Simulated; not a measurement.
# interstitial Al in Si: molecular dynamics, part 3 of 3

The plan is to see whether the interstitial stays in its void or moves on. The start is relaxed first. Runs: 180 steps of 3 fs at constant energy, with velocities drawn for 1200 K; 140 steps of 2 fs under a Nosé-Hoover thermostat at 840 K. The host cell (diamond) has 16 atoms; the extra atom is the last.

DFT PBE, plane waves, PAW, scalar-relativistic, collinear spin. The steps go on from the part before.

## (8) Run 2

140 steps of 2 fs under a Nosé-Hoover thermostat at 840 K, starting from the last frame of an earlier run, with new velocities.

File input.yaml:

```yaml
crystal:
  lattice:
    - [0.0, 5.43, 5.43]
    - [5.43, 0.0, 5.43]
    - [5.43, 5.43, 0.0]
  atoms:
    - { symbol: Si, position: [-0.01743721, -0.0034593, 0.02303446] }
    - { symbol: Si, position: [0.11282271, 0.12350499, 0.13150756] }
    - { symbol: Si, position: [-0.00015419, -0.02242314, 0.51901477] }
    - { symbol: Si, position: [0.13812778, 0.10709926, 0.6166494] }
    - { symbol: Si, position: [0.02392097, 0.51843618, -0.01936409] }
    - { symbol: Si, position: [0.10189821, 0.63833109, 0.15382034] }
    - { symbol: Si, position: [-0.01064193, 0.48634344, 0.54223351] }
    - { symbol: Si, position: [0.1265256, 0.61252833, 0.62892069] }
    - { symbol: Si, position: [0.5040268, 0.00818786, -0.01865757] }
    - { symbol: Si, position: [0.61501331, 0.13668936, 0.11723977] }
    - { symbol: Si, position: [0.52318215, -0.03450723, 0.4892935] }
    - { symbol: Si, position: [0.61677803, 0.11532326, 0.60283378] }
    - { symbol: Si, position: [0.48789205, 0.5101217, 0.0042572] }
    - { symbol: Si, position: [0.64228369, 0.64078355, 0.07678365] }
    - { symbol: Si, position: [0.48337605, 0.50156089, 0.45684675] }
    - { symbol: Si, position: [0.59275248, 0.59532904, 0.62658704] }
    - { symbol: Al, position: [0.87429321, 0.38368004, 0.36369271], spin: 1.0 }
magnetization:
  spin_polarized: true
basis:
  ecutwfc: 420.0
kpoints:
  mp_grid: { grid: [2, 2, 2] }
hamiltonian:
  xc: pbe
  pseudopotentials: { kind: paw, paw: { folder: soft_1 } }
scf:
  occupations: { method: fermi_dirac, width: 0.05 }
  lower_state_search: "off"
md:
  timestep: 2
  n_steps: 140
  ensemble: nvt_nose_hoover
  temperature: 840.0
  initial_velocities: maxwell_boltzmann
  seed: 147815
  nose_hoover: { tau: 100.0, chain_length: 3 }
```

Launch:

```sh
$ dft run input.yaml --threads 1 --pin off --max-ram 3072MiB --backend cpu --events-out ev --progress --plain --runs-dir out
```

What it wrote (excerpt; [...] marks lines left out):

```text
Warning: md: disabling space-group detection — thermal motion breaks the input geometry's symmetry, so no spatial operation reduces the k-mesh or symmetrises the density; time reversal is kept, so that k and −k are solved as one point where they differ and the mesh holds both, and exact [...]
Warning: RAYON_NUM_THREADS=1 ignored (pool sized by the plan → 1); use --threads N
[...]
Pseudopotentials: kind: paw
Pseudopotential: Si, paw, valence charge 4, recommended cutoff 420 eV (normal), <dir>
Pseudopotential: Al, paw, valence charge 3, recommended cutoff 420 eV (normal), <dir>
Functional definition: PBE
[...]
Crystal: 17 atoms, lattice volume = 320.206 Å³
[...]
WARN: the starting moments were not kept: the SCF closed with an absolute magnetisation of 1.0e-5 μB, where they sum to 1 μB in size (1 site). That is at most 0.1 of that sum. Measured as dr2_m measures the in/out step, that magnetisation stands 3.2e-12 eV from none, at or under the [...]
md step     0: t =     0.00 fs  T =   840.0 K  F+E_penalty+E_count = -10705.63923566 eV  E_kin = 1.737254 eV  conserved = -10703.90198127 eV  (14 SCF iters)
[...]
Starting moments: Σ|m| = 1 μB on 1 of 17 sites; this step starts from the density that it was given
[...]
spin=Collinear: Kerker preconditioning applied to the charge; magnetization (m = ρ↑ − ρ↓) channel mixes plain (no charge-response kernel on spin).
SCF iter   2: F=—  HF=-10705.702759 eV  |F-HF|=—  |Δ(HF+E_count)|=   1.03e-3  Δρ=5.40e-4 (↑5.40e-4 ↓5.40e-4)  dr2=4.78e-3  dr2_m=4.16e-6  M=-0.000 μB ∫|m|=0.003 μB  β_m=0.65  ethr=9.90e-6  ⟨swp⟩=1.2  Hψ=827  notcnv=0  defer=2
```

## (9) The output, continued: dynamics from the last frame of the run before

Output, continued (excerpt; [...] marks lines left out):

```text
[...]
spin=Collinear: Resta preconditioning applied to the charge; magnetization (m = ρ↑ − ρ↓) channel mixes plain (no charge-response kernel on spin).
[...]
md step     1: t =     2.00 fs  T =   870.0 K  F+E_penalty+E_count = -10705.70168620 eV  E_kin = 1.799350 eV  conserved = -10703.90232952 eV  (7 SCF iters)
[...]
  atom   4  Si     0.28186545     1.36544027    -0.02868958
  atom   5  Si    -0.07892245     1.33478066     0.85903839
  atom   6  Si    -0.77709029     0.63974637    -0.91440323
  atom   7  Si     0.46464834    -1.05218177     0.07136212
  atom   8  Si     1.20890104    -1.09968896     0.62756173
[...]
--- MD trajectory: 140 steps, t = 0.0 → 280.0 fs ---
  final state: T = 1013.3 K   F+E_penalty+E_count = -10704.96603755 eV   E_kin = 2.095738 eV
  conserved energy: peak-to-peak 6.337e-3 eV (3.728e-4 eV/atom) over 280.0 fs
```

Wall time 30 min (1 thread of Arm Neoverse V1, shared host); peak memory 0.64 GiB.

## (10) What the atoms did

One step in 8; energies are changes from step 0; msd is the mean square displacement from the start, the centre of mass held:

| time (fs) | T (K) | potential energy change (meV/atom) | conserved energy change (meV/atom) | msd Si (Å²) | msd Al (Å²) |
| --- | --- | --- | --- | --- | --- |
| 0.0 | 840 | 0.0 | 0.00 | 0.000 | 0.000 |
| 16.0 | 690 | 18.4 | 0.15 | 0.017 | 0.013 |
| 32.0 | 487 | 43.7 | 0.20 | 0.045 | 0.040 |
| 48.0 | 668 | 23.5 | 0.07 | 0.059 | 0.053 |
| 64.0 | 530 | 43.8 | 0.20 | 0.072 | 0.042 |
| 80.0 | 642 | 34.5 | 0.09 | 0.086 | 0.045 |
| 96.0 | 654 | 39.8 | 0.14 | 0.100 | 0.121 |
| 112.0 | 653 | 47.1 | 0.21 | 0.108 | 0.156 |
| 128.0 | 827 | 34.9 | 0.21 | 0.108 | 0.077 |
| 144.0 | 853 | 40.2 | 0.21 | 0.110 | 0.028 |
| 160.0 | 813 | 51.4 | 0.33 | 0.116 | 0.030 |
| 176.0 | 986 | 35.0 | 0.13 | 0.121 | 0.063 |
| 192.0 | 722 | 70.2 | 0.35 | 0.123 | 0.084 |
| 208.0 | 910 | 49.5 | 0.21 | 0.113 | 0.070 |
| 224.0 | 936 | 48.1 | 0.23 | 0.114 | 0.038 |
| 240.0 | 875 | 56.5 | 0.30 | 0.129 | 0.014 |
| 256.0 | 874 | 57.0 | 0.33 | 0.142 | 0.035 |
| 272.0 | 1030 | 38.0 | 0.23 | 0.151 | 0.083 |
| 280.0 | 1013 | 39.6 | 0.20 | 0.160 | 0.096 |

time (fs), T (K) and a bar:
```
      0.0        840 ####################
     12.0        784 ################
     24.0        537 #
     36.0        514 
     48.0        668 #########
     60.0        591 #####
     74.0        552 ##
     86.0        686 ##########
     98.0        637 #######
    110.0        624 #######
    122.0        794 #################
    134.0        844 ####################
    146.0        847 ####################
    158.0        800 #################
    170.0        977 ############################
    182.0        877 ######################
    194.0        733 #############
    206.0        899 #######################
    220.0        938 #########################
    232.0        890 #######################
    244.0        892 #######################
    256.0        874 ######################
    268.0        992 #############################
    280.0       1013 ##############################
```

Pair distribution over the second half of the run:

| r (Å) | g Si–Si | g Si–Al |
| --- | --- | --- |
| 0.68 | 0.00 | 0.00 |
| 0.84 | 0.00 | 0.00 |
| 1.00 | 0.00 | 0.00 |
| 1.16 | 0.00 | 0.00 |
| 1.32 | 0.00 | 0.00 |
| 1.48 | 0.00 | 0.00 |
| 1.64 | 0.00 | 0.00 |
| 1.80 | 0.00 | 0.00 |
| 1.96 | 0.00 | 0.00 |
| 2.12 | 0.45 | 0.00 |
| 2.28 | 3.54 | 1.66 |
| 2.44 | 2.98 | 4.48 |
| 2.60 | 0.56 | 4.19 |
| 2.76 | 0.06 | 1.76 |
| 2.92 | 0.01 | 1.64 |
| 3.08 | 0.00 | 0.73 |

First peaks of g(r) that rise above 1 (not always the tallest), and, where a minimum follows, the mean number of second-named atoms round a first-named one up to the next minimum:

| pair | peak (Å) | height | minimum (Å) | neighbours |
| --- | --- | --- | --- | --- |
| Si–Si | 2.36 | 4.1 | - | - |
| Si–Al | 2.52 | 4.5 | - | - |

## (11) Snapshots as a file

Positions (Å) and forces (eV/Å):

```xyz
17
Lattice="0.000 5.430 5.430 5.430 0.000 5.430 5.430 5.430 0.000" Properties=species:S:1:pos:R:3:forces:R:3 pbc="T T T" time_fs=46.0 T=650 dE=0.4305
Si   -0.004   -0.080   -0.003    0.570    0.663    0.049
Si    1.229    1.442    1.429    0.152   -0.645   -1.661
Si    2.677    2.532   -0.184    0.498   -0.141    0.396
Si    4.072    4.045    1.302   -0.037   -0.740   -0.330
Si    2.436    0.210    2.940    0.599   -1.269    1.141
Si    4.405    1.454    3.981   -0.268   -0.248   -0.265
Si    5.815    2.804    2.482   -0.427    0.237    0.380
Si    6.715    3.919    4.329   -0.643    1.460   -1.456
Si   -0.069    2.747    2.722   -1.500   -0.271    0.510
Si    1.280    3.924    4.103    0.927    0.569   -0.206
Si    2.468    5.206    2.438    0.232    0.712    1.171
Si    3.994    6.529    3.889   -0.318    0.213   -0.654
Si    2.902    2.656    5.246   -0.218    1.037    0.821
Si    3.819    4.159    7.043   -0.200   -0.637   -0.731
Si    5.189    5.258    5.442    0.255    0.237    0.066
Si    6.847    6.722    6.390   -0.329   -0.654    0.450
Al    3.953    6.913    6.901    0.708   -0.522    0.319
17
Lattice="0.000 5.430 5.430 5.430 0.000 5.430 5.430 5.430 0.000" Properties=species:S:1:pos:R:3:forces:R:3 pbc="T T T" time_fs=94.0 T=669 dE=0.6310
Si    0.048   -0.089   -0.014    0.238    0.823   -0.837
Si    1.212    1.441    1.318    0.118   -0.475    0.878
Si    2.648    2.486   -0.221   -0.434    0.945    0.547
Si    4.113    3.861    1.069   -0.090   -0.511    0.434
Si    2.461    0.034    3.054   -0.347    1.131   -0.522
Si    4.278    1.503    4.058    0.442   -0.467    1.031
Si    5.800    2.748    2.492   -0.209    0.696    0.586
Si    6.566    4.095    4.261    0.186   -1.278   -0.054
Si   -0.339    2.717    2.685    1.930    1.233   -0.762
Si    1.328    4.035    3.935   -1.047   -1.075    0.529
Si    2.695    5.069    2.484    1.077    1.302    0.035
Si    4.022    6.636    3.893   -1.492   -1.291   -0.445
Si    2.838    2.834    5.324   -0.892   -0.310   -0.239
Si    3.721    4.230    6.930    0.725   -1.080   -0.224
Si    5.226    5.542    5.452    0.987   -1.030    0.158
Si    7.030    6.643    6.590   -0.389    0.166   -0.357
Al    4.087    6.643    7.151   -0.803    1.221   -0.759
17
Lattice="0.000 5.430 5.430 5.430 0.000 5.430 5.430 5.430 0.000" Properties=species:S:1:pos:R:3:forces:R:3 pbc="T T T" time_fs=140.0 T=855 dE=0.6457
Si    0.204    0.050   -0.174   -0.876   -0.808    0.193
Si    1.351    1.225    1.427   -0.728    0.751   -0.076
Si    2.503    2.649   -0.030    0.427   -0.333   -0.762
Si    4.234    3.843    1.011    0.086    1.729    0.431
Si    2.426    0.094    3.103    2.063   -0.321   -0.674
Si    4.118    1.521    4.264   -0.297   -0.008   -1.075
Si    5.560    2.770    2.654   -0.270   -1.427   -0.728
Si    6.599    3.975    4.112    0.469    0.589    1.211
Si   -0.133    2.697    2.540   -0.361   -0.587    0.360
Si    1.283    4.026    3.809    0.550    0.569   -0.514
Si    2.968    5.243    2.564   -0.925   -1.212   -0.741
Si    3.911    6.729    3.933    1.452    0.693    1.499
Si    2.437    2.764    5.327    1.038   -0.036    0.494
Si    3.888    4.031    6.707   -0.505    0.994    0.530
Si    5.456    5.392    5.479   -1.428    0.412   -0.509
Si    6.962    6.626    6.761   -0.721    0.387    0.332
Al    3.962    6.801    6.968    0.025   -1.393    0.028
17
Lattice="0.000 5.430 5.430 5.430 0.000 5.430 5.430 5.430 0.000" Properties=species:S:1:pos:R:3:forces:R:3 pbc="T T T" time_fs=186.0 T=786 dE=1.0453
Si    0.052    0.001   -0.313    0.706    0.402    0.320
Si    1.300    1.149    1.467    0.412   -0.339   -1.173
Si    2.636    2.787   -0.012    0.155    0.303    0.689
Si    4.311    4.220    1.241   -0.563   -1.660   -0.248
Si    2.952   -0.180    2.822   -2.888    0.879    2.373
Si    3.904    1.503    4.172   -0.124   -0.777    0.608
Si    5.302    2.603    2.765    0.439    1.902   -0.010
Si    6.741    4.019    4.071   -0.111   -0.084   -0.912
Si   -0.041    2.663    2.572   -0.576   -0.465    0.343
Si    1.383    3.981    3.729    0.747    1.501    0.633
Si    3.003    5.510    2.574   -1.748   -0.185    0.830
Si    4.129    6.802    4.191   -0.601    1.071   -2.080
Si    2.328    2.752    5.475    0.461   -0.341    0.007
Si    3.903    4.008    6.771    1.040   -1.718   -1.843
Si    5.349    5.323    5.362    1.553   -1.368    0.293
Si    6.585    6.664    6.928    1.363   -0.410   -0.798
Al    3.891    6.623    6.624   -0.266    1.290    0.967
17
Lattice="0.000 5.430 5.430 5.430 0.000 5.430 5.430 5.430 0.000" Properties=species:S:1:pos:R:3:forces:R:3 pbc="T T T" time_fs=234.0 T=878 dE=0.9482
Si    0.042   -0.077   -0.093   -1.804    0.756   -0.460
Si    1.395    1.192    1.154    0.399    1.117    1.068
Si    2.663    2.967    0.004    1.121   -1.322    1.238
Si    4.062    4.290    1.411   -0.368   -0.492    0.009
Si    2.678   -0.132    2.724   -0.155   -1.302   -0.891
Si    3.777    1.300    4.139    1.520   -0.276    0.137
Si    5.181    2.769    2.813   -0.188   -0.615   -0.112
Si    6.812    3.828    3.936   -0.707    1.258   -0.841
Si    0.224    2.562    2.667   -0.076    1.215   -0.268
Si    1.494    4.252    4.036   -0.965   -2.926    0.060
Si    2.588    5.610    2.716    1.924    1.351   -0.179
Si    4.134    6.988    4.092   -0.388   -1.296    0.121
Si    2.477    2.613    5.482   -0.285    0.750   -0.638
Si    4.182    3.695    6.504    0.281    0.753    1.922
Si    5.528    5.150    5.312   -0.549    1.315   -0.428
Si    6.536    6.744    6.801   -0.203   -0.041    0.199
Al    3.954    6.682    6.747    0.441   -0.243   -0.936
17
Lattice="0.000 5.430 5.430 5.430 0.000 5.430 5.430 5.430 0.000" Properties=species:S:1:pos:R:3:forces:R:3 pbc="T T T" time_fs=280.0 T=1013 dE=0.6732
Si   -0.192    0.023    0.118    0.355   -1.021    0.249
Si    1.358    1.376    1.206    0.711   -0.164   -0.187
Si    2.842    2.862   -0.018   -1.421   -0.464   -1.013
Si    3.789    4.185    1.571    0.282    1.365   -0.029
Si    2.556   -0.427    2.359   -0.079    1.335    0.859
Si    3.914    0.996    3.989   -0.777    0.640   -0.914
Si    5.101    2.748    2.758    0.465   -1.052    0.071
Si    6.654    3.954    3.872    1.209   -1.100    0.628
Si    0.284    2.723    2.750   -0.777   -0.550   -0.021
Si    1.276    4.099    4.238    1.258    0.617    0.833
Si    2.493    5.749    2.930   -0.582   -1.717   -0.543
Si    4.150    6.851    3.979    0.203    1.244    0.062
Si    2.834    2.562    5.394   -0.244    0.918   -0.228
Si    4.323    3.919    6.791   -0.211   -0.527   -1.630
Si    5.499    5.377    5.106    0.609   -0.147    1.158
Si    6.717    6.928    6.765   -0.516   -0.047   -0.026
Al    4.138    6.499    6.631   -0.483    0.670    0.732
```

On run 2: Against a set 840 K the second half averages 891 K with a spread of 75 K (in equilibrium 17 atoms would scatter by about 171 K, over a far longer run). The conserved energy strays from its start by at most 0.35 meV/atom, 0.4 % of the mean kinetic energy, so a step of 2 fs is short enough over this time. The farthest move is 0.76 Å against a mean nearest distance of 2.3 Å: a large displacement, and the run is too short to tell whether atoms leave their places. The interstitial Al17 strays up to 0.42 Å from where this run began and ends 0.33 Å from it (the host's drift taken out), so it has kept its site.

## (12) Results

The summary covers parts 1 to 3.

| quantity | value |
| --- | --- |
| relaxation of the start | 7 moves, 2.017 eV lower |
| run 1: length | 180 steps of 3 fs |
| run 1: temperature, first and last step | 1200 and 719 K |
| run 1: temperature, second half | mean 577 K, from 394 to 901 K |
| run 1: potential energy, second half | +77 meV/atom from this run's first step |
| run 1: largest change of the total energy | 1.26 meV/atom |
| run 1: mean square displacement, second half | Si 0.050, Al 0.038 Å² |
| run 2: length | 140 steps of 2 fs |
| run 2: temperature, first and last step | 840 and 1013 K |
| run 2: temperature, second half | mean 891 K, from 722 to 1040 K |
| run 2: potential energy, second half | +50 meV/atom from this run's first step |
| run 2: largest change of the conserved energy | 0.35 meV/atom |
| run 2: mean square displacement, second half | Si 0.125, Al 0.050 Å² |

What this shows: Mean temperatures of the second halves: 577 K, 891 K. In the last run: the interstitial Al17 strays up to 0.42 Å from where this run began and ends 0.33 Å from it (the host's drift taken out), so it has kept its site. A run of 280 fs with 17 atoms shows the motion but fixes no equilibrium value.
